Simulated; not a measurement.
**C2H2Cl (SMILES C=[C]Cl) at UHSE06/STO-3G**

What is the electronic atomisation energy of C2H2Cl at UHSE06/STO-3G? 

Program for the calculation: unnamed code.

55 further runs of the same task are left out: 55 set aside as unsound or not needed.

### 1 The system as given

C2H2Cl: 5 atoms, total charge 0, spin state doublet. As SMILES, `C=[C]Cl`. The shape is that of a GFN2-xTB optimisation.

Bond lengths: C1–C2 1.299 Å, C2–Cl3 1.654 Å, C1–H4 1.089 Å, C1–H5 1.077 Å. Angles: C1–C2–Cl3 137.0°, C2–C1–H4 124.3°, C2–C1–H5 120.3°, H4–C1–H5 115.4°.

### 2 A single-point energy at UHSE06/STO-3G

Contents of in.yaml:

```yaml
crystal:
  periodic: [false, false, false]
  atoms:
    - {symbol: C, position_ang: [0.543300, -0.125680, 0.133840]}
    - {symbol: C, position_ang: [-0.747860, -0.264860, 0.102550]}
    - {symbol: Cl, position_ang: [-2.035240, 0.544120, -0.547680]}
    - {symbol: H, position_ang: [1.085600, 0.686600, -0.348510]}
    - {symbol: H, position_ang: [1.154190, -0.840180, 0.659800]}
basis:
  gaussian: {orbitals: STO-3G}
accuracy: high
hamiltonian: {xc: {name: HSE06}}
total_charge: 0
magnetization: {spin_polarized: true, initial_magnetization: 1}
```

Started as:

```sh
$ dft run in.yaml --threads 1 --pin off --max-ram 2610MiB --events-out events.jsonl --progress --plain --runs-dir runs
```

Log:

```text
Warning: RAYON_NUM_THREADS=1 ignored (pool sized by the plan → 1); use --threads N
Functional definition: HSE06
  name "HSE06"
  parameter a = 0.25
  parameter omega = 0.11/bohr
  exchange = pbe_x - a*pbe_x_sr(omega) + a*exact_x_sr(omega)
  correlation = pbe_c
372 factors; integrals over basis functions are off by at most 2.7e-8 eV
60 factors; integrals over basis functions are off by at most 1.1e-9 eV
mean field evaluation 1: about -14456.7206 eV, gradient 7.2e0 eV
mean field evaluation 2: about -14456.5198 eV, gradient 1.0e1 eV
mean field evaluation 4: about -14457.1490 eV, gradient 5.5e-1 eV
mean field evaluation 8: about -14457.1240 eV, gradient 3.3e-2 eV
mean field evaluation 16: about -14457.1241 eV, gradient 5.6e-7 eV
mean field -14457.12407753 eV, -531.2895104587 hartree, gradient 7.3e-9 eV, S^2 0.767798; 0 other end points of the search recorded, 0 dependent functions left out
reference -14457.12407928 eV, -531.2895105229 hartree; 16, 15 occupied and 5, 6 virtual orbitals, 372 factors
Total energy: -14457.12407928 eV, -531.2895105229 hartree
```

Wall time 2.5 s (1 thread of Arm Neoverse V1, shared host); peak memory 0.13 GiB.

### 3 The C atom at the same level

Contents of in.yaml:

```yaml
crystal:
  periodic: [false, false, false]
  atoms:
    - {symbol: C, position_ang: [0.000000, 0.000000, 0.000000]}
basis:
  gaussian: {orbitals: STO-3G}
magnetization: {spin_polarized: true, initial_magnetization: 2}
hamiltonian: {xc: hse06}
accuracy: high
```

Started as:

```sh
$ dft run in.yaml --threads 1 --pin off --max-ram 2610MiB --events-out events.jsonl --progress --plain --runs-dir runs
```

Log:

```text
Warning: RAYON_NUM_THREADS=1 ignored (pool sized by the plan → 1); use --threads N
Functional definition: HSE06
  name "HSE06"
  parameter a = 0.25
  parameter omega = 0.11/bohr
  exchange = pbe_x - a*pbe_x_sr(omega) + a*exact_x_sr(omega)
  correlation = pbe_c
15 factors; integrals over basis functions are off by at most 9.8e-10 eV
13 factors; integrals over basis functions are off by at most 4.1e-10 eV
mean field evaluation 1: about -1015.0114 eV, gradient 4.6e-13 eV
mean field evaluation 2: about -1015.0120 eV, gradient 5.2e-12 eV
mean field -1015.01203902 eV, -37.3010044343 hartree, gradient 0.0e0 eV, S^2 2.000000; 0 other end points of the search recorded, 0 dependent functions left out
reference -1015.01203986 eV, -37.3010044648 hartree; 4, 2 occupied and 1, 3 virtual orbitals, 15 factors
Total energy: -1015.01203986 eV, -37.3010044648 hartree
```

It took 0.26 s on 1 thread of Arm Neoverse V1, shared host.

### 4 The Cl atom at the same level

Contents of run.yaml:

```yaml
crystal:
  periodic: [false, false, false]
  atoms:
    - {symbol: Cl, position_ang: [0.000000, 0.000000, 0.000000]}
basis:
  gaussian:
    orbitals: STO-3G
magnetization:
  spin_polarized: true
  initial_magnetization: 1
hamiltonian:
  xc: {name: HSE06}
accuracy: high
```

Run the same way, it converges to -454.98149 Eh (log not shown).

### 5 The H atom, same level

Contents of run.yaml:

```yaml
crystal:
  periodic: [false, false, false]
  atoms:
    - {symbol: H, position_ang: [0.000000, 0.000000, 0.000000]}
basis:
  gaussian:
    orbitals: STO-3G
hamiltonian:
  xc: hse06
accuracy: high
magnetization:
  spin_polarized: true
  initial_magnetization: 1
```

Run the same way, it converges to -0.46620 Eh (log not shown).

### 6 Results

At UHSE06/STO-3G:

| quantity | value |
| --- | --- |
| molecule: total energy | -531.28951 Eh |
| molecule: ⟨S²⟩ | 0.768 |
| C atom: total energy | -37.30100 Eh |
| C atom: ⟨S²⟩ | 2.000 |
| Cl atom: total energy | -454.98149 Eh |
| Cl atom: ⟨S²⟩ | 0.750 |
| H atom: total energy | -0.46620 Eh |
| H atom: ⟨S²⟩ | 0.750 |
| electronic atomisation energy | 21.051 eV |

In words: Taking the molecule apart into free atoms costs 21.05 eV (2031 kJ/mol), before zero-point energy and without spin-orbit coupling. In a minimal basis such a difference can be off by several eV, whatever the method.
